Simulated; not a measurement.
# K2Li2Mg3Sn3Te2Au3: a short molecular-dynamics run

A trajectory of K2Li2Mg3Sn3Te2Au3, a stack of thin films with 15 atoms that was not relaxed first: 40 steps of 0.5 fs under a Langevin thermostat at 2000 K.

All numbers below are computed with an electronic-structure code (DFT PBE, plane waves, PAW, scalar-relativistic, no spin polarisation).

## 1. The system as given

The cell holds 15 atoms (Au3K2Li2Mg3Sn3Te2): a = 7.052 Å, b = 4.798 Å, c = 12.171 Å, α = 90.35°, β = 91.32°, γ = 90.87°.

Coordinates:

```
CELL_PARAMETERS angstrom
7.05116 0.05435 -0.08175
-0.03605 -4.79815 -0.01465
-0.13917 0.03760 12.16973
ATOMIC_POSITIONS crystal
Sn 0.40647 0.17526 0.07759
Sn 0.88929 0.67602 0.25085
Sn 0.38301 0.19036 0.41015
Au 0.63818 0.69103 0.09738
Au 0.13644 0.15219 0.24532
Au 0.61183 0.67446 0.41531
Mg 0.89437 0.17441 0.07337
Mg 0.39570 0.65242 0.24432
Mg 0.89687 0.13369 0.41856
Te 0.92489 0.91940 0.87162
Te 0.51094 0.41253 0.64509
Li 0.71953 0.87493 0.66615
Li 0.72354 0.40155 0.86575
K 0.38788 0.91562 0.87993
K 0.04323 0.40172 0.65638
```

## 2. Molecular dynamics

Input file input.yaml:

```yaml
crystal:
  lattice:
    - [7.051159, 0.054349, -0.081747]
    - [-0.036054, -4.79815, -0.014652]
    - [-0.139165, 0.0376, 12.169735]
  atoms:
    - { symbol: Sn, position: [0.406472, 0.175258, 0.077595] }
    - { symbol: Sn, position: [0.88929, 0.676022, 0.250846] }
    - { symbol: Sn, position: [0.383007, 0.190359, 0.410151] }
    - { symbol: Au, position: [0.638179, 0.69103, 0.09738] }
    - { symbol: Au, position: [0.136435, 0.152191, 0.245319] }
    - { symbol: Au, position: [0.611826, 0.674456, 0.415306] }
    - { symbol: Mg, position: [0.894373, 0.174408, 0.07337] }
    - { symbol: Mg, position: [0.395705, 0.652418, 0.244319] }
    - { symbol: Mg, position: [0.896866, 0.133686, 0.418558] }
    - { symbol: Te, position: [0.924889, 0.919399, 0.871622] }
    - { symbol: Te, position: [0.510935, 0.412529, 0.645095] }
    - { symbol: Li, position: [0.71953, 0.874932, 0.666147] }
    - { symbol: Li, position: [0.723542, 0.40155, 0.865747] }
    - { symbol: K, position: [0.387877, 0.915616, 0.879926] }
    - { symbol: K, position: [0.043232, 0.401719, 0.656382] }
kpoints:
  mp_grid: { grid: [2, 3, 2] }
magnetization:
  spin_polarized: false
scf:
  occupations: { method: cold, width: 0.15 }
  eigensolver: { kind: davidson }
hamiltonian:
  pseudopotentials: { kind: paw }
  xc: pbe
basis:
  ecutwfc: 420
  precision: f64
md:
  timestep: 0.5
  n_steps: 40
  ensemble: nvt_langevin
  temperature: 2000.0
  initial_velocities: maxwell_boltzmann
  seed: 417276
```

Command:

```sh
> dft run input.yaml --threads 2 --pin off --max-ram 2560MiB --backend cpu --events-out ev --progress --plain --runs-dir out
```

The log of the run, shortened:

```text
Warning: md: disabling space-group detection — thermal motion breaks the input geometry's symmetry, so no spatial operation reduces the k-mesh or symmetrises the density; time reversal is kept, so that k and −k are solved as one point where they differ and the mesh holds both, and exact [...]
Warning: RAYON_NUM_THREADS=2 ignored (pool sized by the plan → 2); use --threads N
[...]
Pseudopotentials: kind: paw
Pseudopotential: Sn, paw, valence charge 14, recommended cutoff 420 eV (normal), Sn.paw
Pseudopotential: Au, paw, valence charge 19, recommended cutoff 420 eV (normal), Au.paw
Pseudopotential: Mg, paw, valence charge 10, recommended cutoff 420 eV (normal), Mg.paw
Pseudopotential: Te, paw, valence charge 16, recommended cutoff 420 eV (normal), Te.paw
Pseudopotential: Li, paw, valence charge 3, recommended cutoff 420 eV (normal), Li.paw
Pseudopotential: K, paw, valence charge 9, recommended cutoff 420 eV (normal), K.paw
Functional definition: PBE
[...]
Crystal: 15 atoms, lattice volume = 411.650 Å³
Basis set: ecut = 420 eV, 8007 PW (Γ), exchange–correlation on 96×72×180 points (8 copies of the dense FFT grid, shifted against one another)
Bands: 111, of which v1, the nominal top of the filled ones, is band 93 counted from 1 (92 counted from 0)
Symmetry: 1 space group operations
k-points: 8 of 12 (time reversal used)
[...]
SCF iter   1: F=—  HF=-80741.849554 eV  |F-HF|=—  |Δ(HF+E_count)|=         —  Δρ=2.35e-3  dr2=6.29e-2  ethr=1.77e-3  ⟨swp⟩=16.8  Hψ=4190  notcnv=0
[...]
md step     0: t =     0.00 fs  T =  1866.7 K  F+E_penalty+E_count = -80741.84200794 eV  E_kin = 3.619280 eV  (11 SCF iters)
[...]
SCF iter   7: F=—  HF=-80741.842271 eV  |F-HF|=—  |Δ(HF+E_count)|=   2.24e-8  S|Δr|=    0.00e0  Δρ=1.99e-6  dr2=2.77e-8  ethr=1.08e-10  ⟨swp⟩=4.0  Hψ=2010  notcnv=0
```

## 3. The output, continued

The log, continued, shortened:

```text
SCF iter   8: F=-80741.842271 eV  HF=-80741.842271 eV  |F-HF|=3.57e-9  |Δ(HF+E_count)|=  5.97e-10  S|Δr|=    0.00e0  Δρ=8.39e-7  dr2=7.19e-9  ethr=1.50e-11  ⟨swp⟩=3.9  Hψ=2055  notcnv=0
[...]
md step     1: t =     0.50 fs  T =  1696.4 K  F+E_penalty+E_count = -80741.84227067 eV  E_kin = 3.289225 eV  (8 SCF iters)
[...]
md step    11: t =     5.50 fs  T =  1537.5 K  F+E_penalty+E_count = -80741.85422716 eV  E_kin = 2.981109 eV  (5 SCF iters)
[...]
md step    21: t =    10.50 fs  T =  1814.9 K  F+E_penalty+E_count = -80741.86861687 eV  E_kin = 3.518904 eV  (5 SCF iters)
[...]
md step    31: t =    15.50 fs  T =  1804.9 K  F+E_penalty+E_count = -80741.90297828 eV  E_kin = 3.499535 eV  (5 SCF iters)
[...]
md step    39: t =    19.50 fs  T =  1720.8 K  F+E_penalty+E_count = -80741.89293274 eV  E_kin = 3.336488 eV  (5 SCF iters)
[...]
Stability not checked: this state was not tested for a lower state beside it, because cold or Methfessel-Paxton smearing, or corrected tetrahedra, fill the levels in a way that the test cannot read (fill_not_monotonic; see scf.lower_state_search)
Free energy (F): -80741.888897 eV
[...]
E sigma→0 (E₀):  -80741.880094 eV
Entropy (-TS):   -0.026410 eV (-1.761 meV/atom)
Fermi energy:    8.049042 eV
[...]
--- Forces (eV/Å), atoms counted from 1 ---
  atom   1  Sn     0.44120108    -1.51874290     0.86495067
  atom   2  Sn     1.30948667     1.49775818    -0.63691501
  atom   3  Sn     1.16907142    -0.11217340     0.97730952
  atom   4  Au    -0.08004326     0.98269988    -0.54008349
  atom   5  Au    -1.65374613    -0.83928006    -0.26120362
  atom   6  Au    -0.65218977     0.22778946     0.87193511
  atom   7  Mg    -0.03238526    -0.66953861     0.02705643
  atom   8  Mg    -0.17830828     1.06188035     0.51422764
[...]
--- MD trajectory: 40 steps, t = 0.0 → 20.0 fs ---
  final state: T = 1661.9 K   F+E_penalty+E_count = -80741.88889718 eV   E_kin = 3.222268 eV
```

It took 29 min on 2 threads of Arm Neoverse N1, shared host; peak memory 1.4 GiB.

## 4. What the atoms did

The trajectory, every 3 steps (energies from step 0); msd is the mean square displacement from the start, the centre of mass held:

```
time (fs)  T (K)  potential energy change (meV/atom)  msd Li (Å²)  msd Mg (Å²)  msd K (Å²)  msd Au (Å²)
      0.0   1867                                 0.0        0.000        0.000       0.000        0.000
      1.5   1657                                 0.1        0.001        0.001       0.000        0.000
      3.0   1515                                -0.2        0.003        0.002       0.001        0.000
      4.5   1629                                -0.6        0.007        0.005       0.002        0.001
      6.0   1604                                -1.0        0.013        0.008       0.003        0.001
      7.5   1852                                -1.0        0.022        0.013       0.005        0.002
      9.0   1892                                -1.0        0.033        0.020       0.007        0.002
     10.5   1815                                -1.8        0.047        0.028       0.009        0.003
     12.0   1931                                -2.6        0.061        0.037       0.011        0.004
     13.5   1893                                -3.3        0.073        0.048       0.013        0.006
     15.0   1765                                -4.0        0.086        0.061       0.015        0.007
     16.5   1791                                -4.0        0.098        0.074       0.018        0.008
     18.0   1680                                -3.8        0.107        0.089       0.020        0.010
     19.5   1721                                -3.4        0.117        0.106       0.023        0.011
     20.0   1662                                -3.1        0.120        0.112       0.024        0.012
```

time (fs), T (K) and a bar:
```
      0.0       1867 #########################
      1.0       1681 ############
      1.5       1657 ##########
      2.5       1576 ####
      3.5       1523 
      4.5       1629 ########
      5.0       1570 ###
      6.0       1604 ######
      7.0       1875 ##########################
      8.0       1929 ##############################
      8.5       1861 #########################
      9.5       1851 ########################
     10.5       1815 #####################
     11.5       1885 ###########################
     12.0       1931 ##############################
     13.0       1902 ############################
     14.0       1866 #########################
     15.0       1765 ##################
     15.5       1805 #####################
     16.5       1791 ####################
     17.5       1770 ##################
     18.5       1724 ###############
     19.0       1756 #################
     20.0       1662 ##########
```

## 5. Positions and forces

Positions (Å) and forces (eV/Å):

```xyz
15
Lattice="7.051 0.054 -0.082 -0.036 -4.798 -0.015 -0.139 0.038 12.170" Properties=species:S:1:pos:R:3:forces:R:3 pbc="T T T" time_fs=3.0 T=1515 dE=-0.0029
Sn    2.834   -0.805    0.903    0.158   -1.270    2.282
Sn    6.208   -3.197    2.987    1.200    0.693    0.658
Sn    2.634   -0.875    4.960    0.846    0.386    0.732
Au    4.453   -3.274    1.120   -0.109    0.354   -1.600
Au    0.944   -0.711    2.968   -0.411   -0.278   -0.617
Au    4.245   -3.190    4.984    0.646   -0.321    0.696
Mg    6.258   -0.767    0.842   -0.321   -0.185    0.471
Mg    2.716   -3.144    2.921   -1.216   -0.176    0.171
Mg    6.226   -0.561    4.999   -0.487   -0.090   -0.198
Te    6.368   -4.328   10.523   -0.381    0.292   -0.639
Te    3.490   -1.929    7.794    0.386    0.197    0.796
Li    4.919   -4.122    8.011   -0.329   -0.489   -0.106
Li    5.026   -1.853   10.496   -0.150   -0.279   -0.162
K     2.585   -4.337   10.679    0.010    1.369   -2.596
K     0.174   -1.920    8.002    0.160   -0.203    0.112
15
Lattice="7.051 0.054 -0.082 -0.036 -4.798 -0.015 -0.139 0.038 12.170" Properties=species:S:1:pos:R:3:forces:R:3 pbc="T T T" time_fs=5.5 T=1538 dE=-0.0122
Sn    2.824   -0.796    0.902    0.168   -1.396    2.317
Sn    6.206   -3.207    2.998    1.164    0.799    0.478
Sn    2.633   -0.875    4.963    0.879    0.306    0.738
Au    4.446   -3.274    1.113   -0.041    0.438   -1.463
Au    0.961   -0.710    2.964   -0.526   -0.320   -0.597
Au    4.257   -3.194    4.976    0.533   -0.265    0.703
Mg    6.234   -0.748    0.863   -0.292   -0.209    0.471
Mg    2.700   -3.184    2.916   -1.147   -0.049    0.209
Mg    6.201   -0.549    4.982   -0.430   -0.204   -0.130
Te    6.369   -4.327   10.526   -0.347    0.285   -0.628
Te    3.486   -1.933    7.785    0.351    0.225    0.795
Li    4.892   -4.125    7.983   -0.295   -0.519   -0.085
Li    5.083   -1.851   10.520   -0.231   -0.313   -0.167
K     2.592   -4.335   10.686    0.029    1.396   -2.694
K     0.156   -1.937    8.017    0.184   -0.174    0.055
15
Lattice="7.051 0.054 -0.082 -0.036 -4.798 -0.015 -0.139 0.038 12.170" Properties=species:S:1:pos:R:3:forces:R:3 pbc="T T T" time_fs=8.5 T=1861 dE=-0.0136
Sn    2.812   -0.788    0.907    0.188   -1.515    2.242
Sn    6.204   -3.219    3.014    1.126    0.946    0.216
Sn    2.632   -0.873    4.964    0.939    0.195    0.778
Au    4.437   -3.275    1.103    0.063    0.546   -1.271
Au    0.980   -0.709    2.959   -0.683   -0.377   -0.548
Au    4.274   -3.202    4.966    0.344   -0.170    0.711
Mg    6.213   -0.717    0.891   -0.269   -0.253    0.451
Mg    2.677   -3.229    2.906   -1.038    0.117    0.290
Mg    6.164   -0.538    4.955   -0.355   -0.374   -0.024
Te    6.374   -4.324   10.533   -0.302    0.259   -0.620
Te    3.482   -1.938    7.776    0.315    0.269    0.774
Li    4.865   -4.125    7.948   -0.259   -0.566   -0.063
Li    5.152   -1.855   10.564   -0.311   -0.335   -0.169
K     2.607   -4.329   10.694    0.048    1.390   -2.755
K     0.143   -1.960    8.038    0.196   -0.131   -0.012
15
Lattice="7.051 0.054 -0.082 -0.036 -4.798 -0.015 -0.139 0.038 12.170" Properties=species:S:1:pos:R:3:forces:R:3 pbc="T T T" time_fs=11.5 T=1885 dE=-0.0353
Sn    2.805   -0.784    0.919    0.223   -1.560    2.005
Sn    6.196   -3.230    3.032    1.144    1.094   -0.048
Sn    2.629   -0.871    4.966    1.005    0.089    0.831
Au    4.428   -3.277    1.094    0.108    0.646   -1.073
Au    0.998   -0.712    2.955   -0.877   -0.450   -0.485
Au    4.292   -3.211    4.957    0.095   -0.063    0.729
Mg    6.194   -0.684    0.923   -0.249   -0.303    0.389
Mg    2.642   -3.276    2.892   -0.866    0.315    0.375
Mg    6.126   -0.527    4.933   -0.270   -0.565    0.073
Te    6.379   -4.321   10.537   -0.274    0.186   -0.593
Te    3.480   -1.945    7.769    0.263    0.318    0.744
Li    4.833   -4.129    7.911   -0.212   -0.612   -0.048
Li    5.220   -1.870   10.610   -0.371   -0.312   -0.152
K     2.618   -4.325   10.690    0.073    1.311   -2.675
K     0.129   -1.982    8.059    0.207   -0.094   -0.072
15
Lattice="7.051 0.054 -0.082 -0.036 -4.798 -0.015 -0.139 0.038 12.170" Properties=species:S:1:pos:R:3:forces:R:3 pbc="T T T" time_fs=14.5 T=1809 dE=-0.0565
Sn    2.802   -0.782    0.935    0.276   -1.563    1.656
Sn    6.185   -3.239    3.050    1.212    1.240   -0.289
Sn    2.628   -0.869    4.968    1.048   -0.002    0.868
Au    4.420   -3.278    1.085    0.080    0.752   -0.884
Au    1.016   -0.714    2.950   -1.117   -0.560   -0.401
Au    4.308   -3.222    4.948   -0.176    0.046    0.772
Mg    6.167   -0.645    0.957   -0.200   -0.393    0.287
Mg    2.597   -3.322    2.878   -0.642    0.562    0.436
Mg    6.092   -0.519    4.920   -0.174   -0.751    0.144
Te    6.384   -4.317   10.540   -0.276    0.062   -0.555
Te    3.475   -1.951    7.758    0.227    0.336    0.735
Li    4.809   -4.139    7.866   -0.186   -0.628   -0.036
Li    5.259   -1.893   10.642   -0.379   -0.226   -0.115
K     2.626   -4.327   10.674    0.092    1.187   -2.505
K     0.115   -2.003    8.075    0.215   -0.065   -0.112
15
Lattice="7.051 0.054 -0.082 -0.036 -4.798 -0.015 -0.139 0.038 12.170" Properties=species:S:1:pos:R:3:forces:R:3 pbc="T T T" time_fs=17.0 T=1798 dE=-0.0602
Sn    2.798   -0.780    0.949    0.335   -1.549    1.332
Sn    6.179   -3.246    3.063    1.266    1.360   -0.466
Sn    2.626   -0.870    4.969    1.105   -0.055    0.920
Au    4.415   -3.278    1.078    0.011    0.852   -0.716
Au    1.030   -0.715    2.946   -1.347   -0.670   -0.346
Au    4.321   -3.234    4.940   -0.402    0.126    0.817
Mg    6.139   -0.609    0.989   -0.135   -0.505    0.168
Mg    2.554   -3.349    2.867   -0.429    0.769    0.466
Mg    6.070   -0.518    4.910   -0.111   -0.884    0.194
Te    6.386   -4.315   10.539   -0.267   -0.036   -0.512
Te    3.469   -1.956    7.749    0.218    0.320    0.729
Li    4.791   -4.157    7.832   -0.180   -0.606   -0.030
Li    5.281   -1.909   10.661   -0.369   -0.156   -0.078
K     2.639   -4.328   10.658    0.091    1.080   -2.348
K     0.104   -2.022    8.082    0.215   -0.046   -0.131
15
Lattice="7.051 0.054 -0.082 -0.036 -4.798 -0.015 -0.139 0.038 12.170" Properties=species:S:1:pos:R:3:forces:R:3 pbc="T T T" time_fs=20.0 T=1662 dE=-0.0469
Sn    2.794   -0.778    0.968    0.441   -1.519    0.865
Sn    6.179   -3.248    3.076    1.309    1.498   -0.637
Sn    2.622   -0.870    4.973    1.169   -0.112    0.977
Au    4.410   -3.281    1.069   -0.080    0.983   -0.540
Au    1.048   -0.714    2.942   -1.654   -0.839   -0.261
Au    4.337   -3.247    4.932   -0.652    0.228    0.872
Mg    6.111   -0.562    1.026   -0.032   -0.670    0.027
Mg    2.509   -3.381    2.853   -0.178    1.062    0.514
Mg    6.041   -0.520    4.890   -0.039   -1.043    0.251
Te    6.388   -4.315   10.537   -0.259   -0.102   -0.463
Te    3.464   -1.962    7.742    0.217    0.280    0.719
Li    4.783   -4.182    7.801   -0.196   -0.555   -0.025
Li    5.296   -1.916   10.688   -0.346   -0.123   -0.045
K     2.653   -4.329   10.629    0.082    0.935   -2.105
K     0.091   -2.048    8.086    0.218   -0.022   -0.149
```

## 6. What came out

| quantity | value |
| --- | --- |
| length | 40 steps of 0.5 fs |
| temperature, first and last step | 1867 and 1662 K |
| temperature, second half | mean 1808 K, from 1662 to 1937 K |
| potential energy, second half | -3 meV/atom from the start |
| mean square displacement, second half | Li 0.084, Mg 0.063, K 0.016, Au 0.007 Å² |

In words: Against a set 2000 K the second half averages 1808 K, going from 1819 to 1662 K over that half. No atom gets farther than 0.40 Å from its start, with the drift of the whole removed, against a typical distance of 2.7 Å between sites at the start. Settings off the usual here: scf.eigensolver.kind, basis.precision. Averages from a run of 20 fs with 15 atoms are rough.
